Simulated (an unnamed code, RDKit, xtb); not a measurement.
# Isomers of C3H10SSi3, a sample narrowed down, part 2 of 2

A sample of isomers of C3H10SSi3 is drawn. Aim: find which of them has the lowest free energy at 298.15 K, then its properties. The sample is small against all isomers, and the most stable one of this formula need not be in it.

xtb, the unnamed code and PySCF; isolated molecules. Earlier steps stand in the parts before.

## 7. Harmonic analysis of the finalists

The lowest few in one piece go on as finalists. In this search the thermal terms come from GFN2-xTB at its own nearest minimum. The first, c139a:

Contents of start.xyz:

```xyz
17
c139a
C     -1.013257     1.148800    -1.191484
C     -0.575397     0.652514    -0.023254
C      0.885915     0.640373     0.358147
S     -0.037878     2.807562     2.811878
Si     1.413501     2.197978     1.320555
Si    -0.943037     0.898236     3.314769
Si    -1.776440     0.025235     1.290578
H     -2.077875     1.196810    -1.437858
H     -0.319278     1.530067    -1.951383
H      1.537877     0.606367    -0.533136
H      1.141607    -0.244029     0.967765
H      1.532325     3.350715     0.386431
H      2.740666     1.943601     1.953584
H      0.056283    -0.026929     3.932200
H     -1.990294     1.205257     4.328390
H     -1.769627    -1.470787     1.339666
H     -3.161886     0.496602     1.004709
```

Launch:

```
$ xtb start.xyz --gfn 2 --ohess tight
```

Standard output, shortened:

```text
* xtb version 6.7.1
[...]
          :  # basis functions                  62          :
[...]
          :  # electrons                        40          :
[...]
          :  Hamiltonian                  GFN2-xTB          :
[...]
          :  net charge                          0          :
          :  unpaired electrons                  0          :
[...]
   *** convergence criteria satisfied after 16 iterations ***
[...]
   *** GEOMETRY OPTIMIZATION CONVERGED AFTER 22 ITERATIONS ***
[...]
   *** convergence criteria satisfied after 3 iterations ***
[...]
         ::                     SUMMARY                     ::
         :::::::::::::::::::::::::::::::::::::::::::::::::::::
         :: total energy             -19.964490897379 Eh    ::
         :: gradient norm              0.000194284995 Eh/a0 ::
         :: HOMO-LUMO gap              3.438380653559 eV    ::
         ::.................................................::
         :: SCC energy               -20.201895038679 Eh    ::
         :: -> isotropic ES            0.047563544019 Eh    ::
         :: -> anisotropic ES          0.001993990844 Eh    ::
         :: -> anisotropic XC          0.007912154985 Eh    ::
         :: -> dispersion             -0.017711436217 Eh    ::
         :: repulsion energy           0.237404141300 Eh    ::
         :: add. restraining           0.000000000000 Eh    ::
         :: total charge               0.000000000000 e     ::
         :::::::::::::::::::::::::::::::::::::::::::::::::::::
[...]
        20        2.0000           -0.3617688              -9.8442 (HOMO)
        21                         -0.2354107              -6.4059 (LUMO)
[...]
molecular dipole:
                 x           y           z       tot (Debye)
 q only:       -0.295      -0.893      -0.208
   full:       -0.056      -1.036      -0.635       3.092
molecular quadrupole (traceless):
[...]
          | TOTAL ENERGY              -19.964490897489 Eh   |
          | TOTAL ENTHALPY            -19.841581573061 Eh   |
          | TOTAL FREE ENERGY         -19.889562743588 Eh   |
          | GRADIENT NORM               0.000194323975 Eh/α |
[...]
```

## 8. Thermal terms of the finalists

As xtb prints them, at 298.15 K, with its own treatment of low modes:

| label | SMILES | spin | lowest mode (cm⁻¹) | zero-point (kcal/mol) | G − E (kcal/mol) |
| --- | --- | --- | --- | --- | --- |
| c139a | C=C1C[SiH2]S[SiH2][SiH2]1 | singlet | 34 | 69.6 | 47.0 |
| c310d | [SiH3]S[SiH2][C@@H]1C=C[SiH2]1 | singlet | 24 | 67.1 | 43.5 |
| c585b | C#C[SiH2]C[SiH2]S[SiH3] | singlet | 14 | 65.6 | 40.7 |

## 9. Energies at the top level

Single points at CCSD(T)/def2-SVP + MP2/def2-TZVPP - MP2/def2-SVP on the refined geometries decide the order.

c139a, CCSD(T)/def2-SVP:

Contents of input.yaml:

```yaml
basis:
  gaussian:
    orbitals: def2-SVP
crystal:
  periodic: [false, false, false]
  atoms:
    - {symbol: C, position_ang: [-1.013257, 1.148800, -1.191484]}
    - {symbol: C, position_ang: [-0.575397, 0.652514, -0.023254]}
    - {symbol: C, position_ang: [0.885915, 0.640373, 0.358147]}
    - {symbol: S, position_ang: [-0.037878, 2.807562, 2.811878]}
    - {symbol: Si, position_ang: [1.413501, 2.197978, 1.320555]}
    - {symbol: Si, position_ang: [-0.943037, 0.898236, 3.314769]}
    - {symbol: Si, position_ang: [-1.776440, 0.025235, 1.290578]}
    - {symbol: H, position_ang: [-2.077875, 1.196810, -1.437858]}
    - {symbol: H, position_ang: [-0.319278, 1.530067, -1.951383]}
    - {symbol: H, position_ang: [1.537877, 0.606367, -0.533136]}
    - {symbol: H, position_ang: [1.141607, -0.244029, 0.967765]}
    - {symbol: H, position_ang: [1.532325, 3.350715, 0.386431]}
    - {symbol: H, position_ang: [2.740666, 1.943601, 1.953584]}
    - {symbol: H, position_ang: [0.056283, -0.026929, 3.932200]}
    - {symbol: H, position_ang: [-1.990294, 1.205257, 4.328390]}
    - {symbol: H, position_ang: [-1.769627, -1.470787, 1.339666]}
    - {symbol: H, position_ang: [-3.161886, 0.496602, 1.004709]}
correlation:
  method: ccsd_t
  frozen_orbitals: {H: 0, Si: 5, S: 5, C: 1}
```

Launch:

```
$ dft run input.yaml --threads 4 --pin off --max-ram 7830MiB --events-out events.jsonl --progress --plain --runs-dir runs
```

Standard output, shortened:

```text
Warning: RAYON_NUM_THREADS=4 ignored (pool sized by the plan → 4); use --threads N
Functional definition: HF
  name "HF"
[...]
1615 factors; integrals over basis functions are off by at most 1.2e-3 eV
[...]
mean field -37641.80123153 eV, -1383.3106807295 hartree, gradient 1.6e-6 eV, S^2 0.000000; 0 other end points of the search recorded, 0 dependent functions left out; unrestricted orbitals would lower it
23 core orbitals not correlated: weight in the atoms' cores, before any rotation towards them, 1.000 or more for the frozen orbitals, at most 0.000 for the correlated occupied ones
reference -37641.80123153 eV, -1383.3106807295 hartree; 20, 20 occupied and 121, 121 virtual orbitals, 1615 factors
second order -22.42159871 eV of doubles, -0.00000000 eV of singles
cycle   1  -24.02458943 eV  change    -1.6e0 eV  update   1.2e-1
[...]
cycle   9  -24.93454702 eV  change   -4.6e-7 eV  update   1.6e-5
perturbative correction -0.89968912 eV, -0.0330629654 hartree
Total energy: -37667.63546768 eV, -1384.2600713967 hartree
```

Wall time 27 s (4 threads of AMD EPYC 7R43 (Zen 3), shared host); peak memory 1.5 GiB.

## 10. c139a at MP2/def2-TZVPP

Edit input.yaml of step 9 so:

```diff
@@ -1,4 +1 @@
-basis:
-  gaussian:
-    orbitals: def2-SVP
 crystal:
@@ -23,4 +20,4 @@
     - {symbol: H, position_ang: [-3.161886, 0.496602, 1.004709]}
-correlation:
-  method: ccsd_t
-  frozen_orbitals: {H: 0, Si: 5, S: 5, C: 1}
+basis:
+  gaussian: {orbitals: def2-TZVPP}
+correlation: {method: mp2, frozen_orbitals: {H: 0, Si: 5, S: 5, C: 1}}
```

Launch:

```
$ dft run input.yaml --threads 4 --pin off --max-ram 7830MiB --events-out events.jsonl --progress --plain --runs-dir runs
```

Standard output:

```text
Warning: RAYON_NUM_THREADS=4 ignored (pool sized by the plan → 4); use --threads N
[... 2 set-up lines as earlier in the session ...]
  exchange = exact_x
  correlation = 0
2308 factors; integrals over basis functions are off by at most 9.2e-4 eV
mean field evaluation 1: about -37652.1199 eV, gradient 3.6e1 eV
mean field evaluation 2: about -37652.6032 eV, gradient 3.7e1 eV
mean field evaluation 4: about -37657.3188 eV, gradient 5.0e0 eV
mean field evaluation 8: about -37657.4264 eV, gradient 4.5e-1 eV
mean field evaluation 16: about -37657.4272 eV, gradient 1.2e-6 eV
mean field -37657.42722597 eV, -1383.8849254334 hartree, gradient 1.2e-6 eV, S^2 0.000000; 0 other end points of the search recorded, 0 dependent functions left out
23 core orbitals not correlated: weight in the atoms' cores, before any rotation towards them, 1.000 or more for the frozen orbitals, at most 0.000 for the correlated occupied ones
reference -37657.42722597 eV, -1383.8849254334 hartree; 20, 20 occupied and 358, 358 virtual orbitals, 2308 factors
second order -28.10651618 eV of doubles, -0.00000000 eV of singles
Total energy: -37685.53374214 eV, -1384.9178208516 hartree
```

Wall time 12 s (4 threads of AMD EPYC 7R43 (Zen 3), shared host); peak memory 1.8 GiB.

## 11. c310d at CCSD(T)/def2-SVP

Contents of input.yaml:

```yaml
crystal:
  periodic: [false, false, false]
  atoms:
    - {symbol: C, position_ang: [-0.568550, 0.331959, 0.956015]}
    - {symbol: C, position_ang: [-0.321364, 1.278980, -0.218218]}
    - {symbol: C, position_ang: [-1.030437, 2.413404, -0.019938]}
    - {symbol: S, position_ang: [0.195686, -0.910101, 3.938924]}
    - {symbol: Si, position_ang: [-0.901070, -2.609658, 3.185794]}
    - {symbol: Si, position_ang: [0.894227, -0.062896, 2.065826]}
    - {symbol: Si, position_ang: [-1.752643, 1.722695, 1.561107]}
    - {symbol: H, position_ang: [-0.125876, -3.297291, 2.112321]}
    - {symbol: H, position_ang: [-1.113354, -3.529542, 4.335107]}
    - {symbol: H, position_ang: [-2.223307, -2.209159, 2.625365]}
    - {symbol: H, position_ang: [1.611058, 1.183913, 2.448578]}
    - {symbol: H, position_ang: [1.846991, -1.007407, 1.411192]}
    - {symbol: H, position_ang: [-1.064204, -0.611151, 0.663313]}
    - {symbol: H, position_ang: [0.338583, 1.047704, -1.067680]}
    - {symbol: H, position_ang: [-1.054150, 3.293029, -0.665979]}
    - {symbol: H, position_ang: [-3.203073, 1.376075, 1.569887]}
    - {symbol: H, position_ang: [-1.411328, 2.389642, 2.850460]}
basis:
  gaussian:
    orbitals: def2-SVP
correlation:
  method: ccsd_t
  frozen_orbitals: {H: 0, Si: 5, S: 5, C: 1}
```

Launch:

```
$ dft run input.yaml --threads 4 --pin off --max-ram 7830MiB --events-out events.jsonl --progress --plain --runs-dir runs
```

Standard output, shortened:

```text
Warning: RAYON_NUM_THREADS=4 ignored (pool sized by the plan → 4); use --threads N
[... 2 set-up lines as earlier in the session ...]
[...]
1611 factors; integrals over basis functions are off by at most 1.2e-3 eV
[...]
mean field -37640.97997576 eV, -1383.2805001365 hartree, gradient 1.9e-6 eV, S^2 0.000000; 0 other end points of the search recorded, 0 dependent functions left out
23 core orbitals not correlated: weight in the atoms' cores, before any rotation towards them, 1.000 or more for the frozen orbitals, at most 0.000 for the correlated occupied ones
reference -37640.97997576 eV, -1383.2805001365 hartree; 20, 20 occupied and 121, 121 virtual orbitals, 1611 factors
second order -22.40866166 eV of doubles, -0.00000000 eV of singles
cycle   1  -23.95953868 eV  change    -1.6e0 eV  update   1.2e-1
[...]
cycle   9  -24.87505107 eV  change   -1.3e-5 eV  update   2.0e-5
perturbative correction -0.89360468 eV, -0.0328393663 hartree
Total energy: -37666.74863151 eV, -1384.2274807688 hartree
```

It took 26 s on 4 threads of AMD EPYC 7R43 (Zen 3), shared host; peak memory 1.5 GiB.

For c139a the log finds that unrestricted Hartree-Fock orbitals lie lower, a sign to watch the closed-shell reference there.

## 12. The ranking

Energies in kcal/mol from c139a; G adds the thermal terms to the CCSD(T)/def2-SVP + MP2/def2-TZVPP - MP2/def2-SVP energy. The columns left of the relaxed level are at the tight-binding geometries.

| label | SMILES | spin | GFN2-xTB | HF/STO-3G | r2SCAN-D4/def2-SVP | B3LYP-D3(BJ)/def2-SVP | HF/def2-SVP | MP2/def2-SVP | CCSD(T)/def2-SVP + MP2/def2-TZVPP - MP2/def2-SVP | G | share at equilibrium | T1 |
| --- | --- | --- | --- | --- | --- | --- | --- | --- | --- | --- | --- | --- |
| c139a | C=C1C[SiH2]S[SiH2][SiH2]1 | singlet | 0.0 | 0.0 | 0.0 | 0.0 | 0.0 | 0.0 | 0.0 | 0.0 | 100.0 % | 0.012 |
| c310d | [SiH3]S[SiH2][C@@H]1C=C[SiH2]1 | singlet | 14.1 | 35.2 | 24.0 | 23.4 | 18.9 | 19.2 | 19.6 | 16.0 | < 0.1 % | 0.012 |
| c585b | C#C[SiH2]C[SiH2]S[SiH3] | singlet | 24.5 | 35.5 | 30.8 | 29.3 | 19.4 | 23.4 | 22.4 | 16.1 | < 0.1 % | 0.012 |

Lowest found: c139a, `C=C1C[SiH2]S[SiH2][SiH2]1`, a singlet. Some bond lengths: C1–C2 1.343 Å, C2–C3 1.510 Å, C3–Si5 1.905 Å, S4–Si5 2.168 Å, S4–Si6 2.172 Å, C2–Si7 1.887 Å, Si6–Si7 2.357 Å, C1–H8 1.094 Å, C1–H9 1.097 Å, C3–H10 1.105 Å, C3–H11 1.104 Å, Si5–H12 1.488 Å, Si5–H13 1.492 Å, Si6–H14 1.495 Å, Si6–H15 1.489 Å, Si7–H16 1.497 Å. Some angles: C1–C2–C3 122.6°, C1–C2–Si7 121.4°, C3–C2–Si7 115.9°, C2–C3–Si5 112.9°, C3–Si5–S4 113.1°, Si5–S4–Si6 101.0°, S4–Si6–Si7 105.9°, C2–Si7–Si6 104.5°, C2–C1–H8 122.0°, C2–C1–H9 121.6°.

```xyz
17

C    -1.0133    1.1488   -1.1915
C    -0.5754    0.6525   -0.0233
C     0.8859    0.6404    0.3581
S    -0.0379    2.8076    2.8119
Si    1.4135    2.1980    1.3206
Si   -0.9430    0.8982    3.3148
Si   -1.7764    0.0252    1.2906
H    -2.0779    1.1968   -1.4379
H    -0.3193    1.5301   -1.9514
H     1.5379    0.6064   -0.5331
H     1.1416   -0.2440    0.9678
H     1.5323    3.3507    0.3864
H     2.7407    1.9436    1.9536
H     0.0563   -0.0269    3.9322
H    -1.9903    1.2053    4.3284
H    -1.7696   -1.4708    1.3397
H    -3.1619    0.4966    1.0047
```

## 13. Results

The summary covers parts 1 to 2.

```
                                 quantity                                                                    value
                   lowest structure found                                       C=C1C[SiH2]S[SiH2][SiH2]1, singlet
                            next finalist       [SiH3]S[SiH2][C@@H]1C=C[SiH2]1, singlet, 16.0 kcal/mol higher in G
share at equilibrium, among the finalists                                                                  100.0 %
                                   funnel  19 starts, 19 minima at GFN2-xTB, 7 screening runs, 3 relaxed, 3 ranked
```

**Reading.** The lowest structure found is `C=C1C[SiH2]S[SiH2][SiH2]1`. Among the finalists first place is clear (16.0 kcal/mol); structures outside the list aren't covered. GFN2-xTB, HF/STO-3G, r2SCAN-D4/def2-SVP, B3LYP-D3(BJ)/def2-SVP, HF/def2-SVP and MP2/def2-SVP already put its bonding pattern lowest among the structures in one piece. 4 minima inside the window were never screened. Lowest found is not proven lowest: the search is finite, and each finalist counts with one conformer. Only 6 drawn patterns were tried, so whole families of isomers are missing, and the result ranks this sample alone. The lowest isomer need not be the one that is made and kept in a bottle, which depends on barriers.
